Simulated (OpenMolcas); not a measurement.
**SrO (SMILES [O][Sr]), step by step**

Aim: the energy (HF/ANO-R1), then the energy (CASSCF(6,6)/ANO-R1), then a single-point energy (CASPT2(6,6)/ANO-R1) of SrO. 

The calculation is run with OpenMolcas 26.06.

## 1. The molecule

SrO: 2 atoms, total charge 0, spin state singlet. As SMILES, `[O][Sr]`. Geometry: relaxed at PBE0-D4/def2-TZVP.

Bond lengths: O1–Sr2 1.912 Å.

## 2. A single-point energy at HF/ANO-R1 (sfX2C, RICD fitting) (run 1)

File step1.input:

```
* OSr Hartree-Fock
>>> EXPORT MOLCAS_PRINT=2
&gateway
coord
2
bohr
O      0.00000000     0.00000000     0.08600144
Sr     0.00000000     0.00000000     3.69944125
basis=ANO-R1
group=NoSym
ricd
&seward
&scf
prorbitals=0
```

The run is started by

```sh
$ export MOLCAS_MEM=1860
$ pymolcas step1.input > step1.log
```

Log:

```text
--- Start Module: gateway ---
[...]
--- Stop Module: gateway /rc=_RC_ALL_IS_WELL_ ---
[...]
--- Start Module: seward ---
[...]
      Basis functions           41
--- Stop Module: seward /rc=_RC_ALL_IS_WELL_ ---
[...]
--- Start Module: scf ---
[...]
       Convergence after  15 Iterations
[...]
::    Total SCF energy                              -3252.1327193551
[...]
      Total spin, S                                     0.0000000000
[...]
      Total electronic charge=   46.000000
      Total            charge=   -0.000000
[...]
      Dipole Moment (debye):
      Origin of the operator (angstrom)=    0.0000    0.0000    1.6633
                   X=  1.5168E-13               Y=  1.7642E-13               Z=  9.9751E+00           Total=  9.9751E+00
      Quadrupole Moment (debye*angstrom):
[...]
--- Stop Module: scf /rc=_RC_ALL_IS_WELL_ ---
[...]
```

Wall time 5.1 s (1 thread of Arm Neoverse V1, shared host); peak memory 0.17 GiB.

## 3. A single-point energy at CASSCF(6,6)/ANO-R1 (sfX2C, RICD fitting) (run 2)

File step2.input:

```
* OSr CASSCF

&GATEWAY
 COORD
 2
 bohr
 O      0.00000000     0.00000000     0.08600144
 Sr     0.00000000     0.00000000     3.69944125
 BASIS
 ANO-R1
 GROUP
 NoSym
 RICD

&SEWARD

&RASSCF
 FILEORB
 $CurrDir/step1.ScfOrb
 SPIN
 1
 NACTEL
 6 0 0
 INACTIVE
 20
 RAS2
 6
 ORBLISTING
 Nothing
 ORBAPPEAR
 Compact
```

The run is started by

```sh
$ export MOLCAS_MEM=1860
$ pymolcas step2.input > step2.log
```

Log:

```text
--- Start Module: gateway ---
[...]
--- Stop Module: gateway /rc=_RC_ALL_IS_WELL_ ---
[...]
--- Start Module: seward ---
[...]
      Basis functions           41
--- Stop Module: seward /rc=_RC_ALL_IS_WELL_ ---
[...]
--- Start Module: rasscf ---
[...]
      Number of active orbitals                  6
[...]
      Spin quantum number                      0.0
[...]
      Active orbitals                            6
[...]
      Number of CSFs                           175
[...]
      Number of root(s) required                 1
[...]
      Convergence after 16 iterations
[...]
      printout of CI-coefficients larger than  0.05 for root  1
      energy=   -3252.265227
      conf/sym  111111     Coeff  Weight
             1  222000  -0.84885 0.72055
            11  220200   0.50657 0.25662
            31  202020   0.05738 0.00329
            39  ud20ud  -0.05043 0.00254
            46  022002   0.05738 0.00329
            55  uu20dd  -0.05607 0.00314
      Natural orbitals and occupation numbers for root  1
      sym 1:   1.979166   1.979166   1.470741   0.529613   0.020657   0.020657
      ************************************************************************************************************************
      *                                                    Final results                                                     *
[...]
::    RASSCF root number  1 Total energy:  -3252.26522747
[...]
      Total electronic charge=   46.000000
      Total            charge=   -0.000000
[...]
      Dipole Moment (debye):
      Origin of the operator (angstrom)=    0.0000    0.0000    1.6633
                   X=  1.7773E-06               Y=  1.0438E-06               Z=  3.1687E+00           Total=  3.1687E+00
      Quadrupole Moment (debye*angstrom):
[...]
--- Stop Module: rasscf /rc=_RC_ALL_IS_WELL_ ---
[...]
```

Run time: 5.7 s. Hardware: 1 thread of Arm Neoverse V1, shared host; peak memory 0.17 GiB.

## 4. The energy at CASPT2(6,6)/ANO-R1 (sfX2C, RICD fitting, ipea shift 0.25 Eh, pt2 variant SS) (run 3)

File step3.input:

```
* OSr CASPT2
>>> EXPORT MOLCAS_PRINT=2
&GATEWAY
Coord
2
bohr
O      0.00000000     0.00000000     0.08600144
Sr     0.00000000     0.00000000     3.69944125
Basis=ANO-R1
Group=NoSym
RICD
&SEWARD
&RASSCF
FileOrb=$CurrDir/step2.RasOrb
Spin=1
Nactel=6 0 0
Inactive=20
Ras2=6
OrbListing=Nothing
OrbAppear=Compact
&CASPT2
Imaginary=0.2
```

The run is started by

```sh
$ export MOLCAS_MEM=1860
$ pymolcas step3.input > step3.log
```

Log:

```text
--- Start Module: gateway ---
[...]
--- Stop Module: gateway /rc=_RC_ALL_IS_WELL_ ---
[...]
      Basis functions           41
[...]
--- Start Module: rasscf ---
[...]
      Number of active orbitals                  6
[...]
      Spin quantum number                      0.0
[...]
      Active orbitals                            6
[...]
      Number of CSFs                           175
[...]
      Number of root(s) required                 1
[...]
      Convergence after  4 iterations
[...]
      printout of CI-coefficients larger than  0.05 for root  1
      energy=   -3252.265227
      conf/sym  111111     Coeff  Weight
             1  222000  -0.84885 0.72055
            11  220200   0.50657 0.25662
            31  202020   0.05738 0.00329
            39  ud20ud  -0.05043 0.00254
            46  022002   0.05738 0.00329
            55  uu20dd  -0.05607 0.00314
      Natural orbitals and occupation numbers for root  1
      sym 1:   1.979166   1.979166   1.470741   0.529613   0.020657   0.020657
      ************************************************************************************************************************
      *                                                    Final results                                                     *
[...]
::    RASSCF root number  1 Total energy:  -3252.26522748
[...]
      Total electronic charge=   46.000000
      Total            charge=   -0.000000
[...]
      Dipole Moment (debye):
      Origin of the operator (angstrom)=    0.0000    0.0000    1.6633
                   X=  9.7952E-07               Y=  5.7525E-07               Z=  3.1686E+00           Total=  3.1686E+00
      Quadrupole Moment (debye*angstrom):
[...]
--- Stop Module: rasscf /rc=_RC_ALL_IS_WELL_ ---
--- Start Module: caspt2 ---
[...]
      E2 (Variational):          -0.2140080123
      Total energy:           -3252.4792354910
[...]
      Reference weight:           0.94045
[...]
::    CASPT2 Root  1     Total energy:  -3252.47923549
[...]
--- Stop Module: caspt2 /rc=_RC_ALL_IS_WELL_ ---
[...]
```

Wall time 5.1 s (1 thread of Arm Neoverse V1, shared host); peak memory 0.17 GiB.

## 5. Results

| quantity | value |
| --- | --- |
| run 1, HF/ANO-R1: total energy | -3252.13272 Eh |
| run 1, HF/ANO-R1: dipole moment | 9.98 D |
| run 1, HF/ANO-R1: HOMO energy | -5.62 eV |
| run 1, HF/ANO-R1: LUMO energy | 0.49 eV |
| run 1, HF/ANO-R1: HOMO–LUMO gap | 6.11 eV |
| run 2, CASSCF(6,6)/ANO-R1: total energy | -3252.26523 Eh |
| run 2, CASSCF(6,6)/ANO-R1: dipole moment (CASSCF density) | 3.17 D |
| run 3, CASPT2(6,6)/ANO-R1: total energy | -3252.47924 Eh |
| run 3, CASPT2(6,6)/ANO-R1: dipole moment (CASSCF density) | 3.17 D |
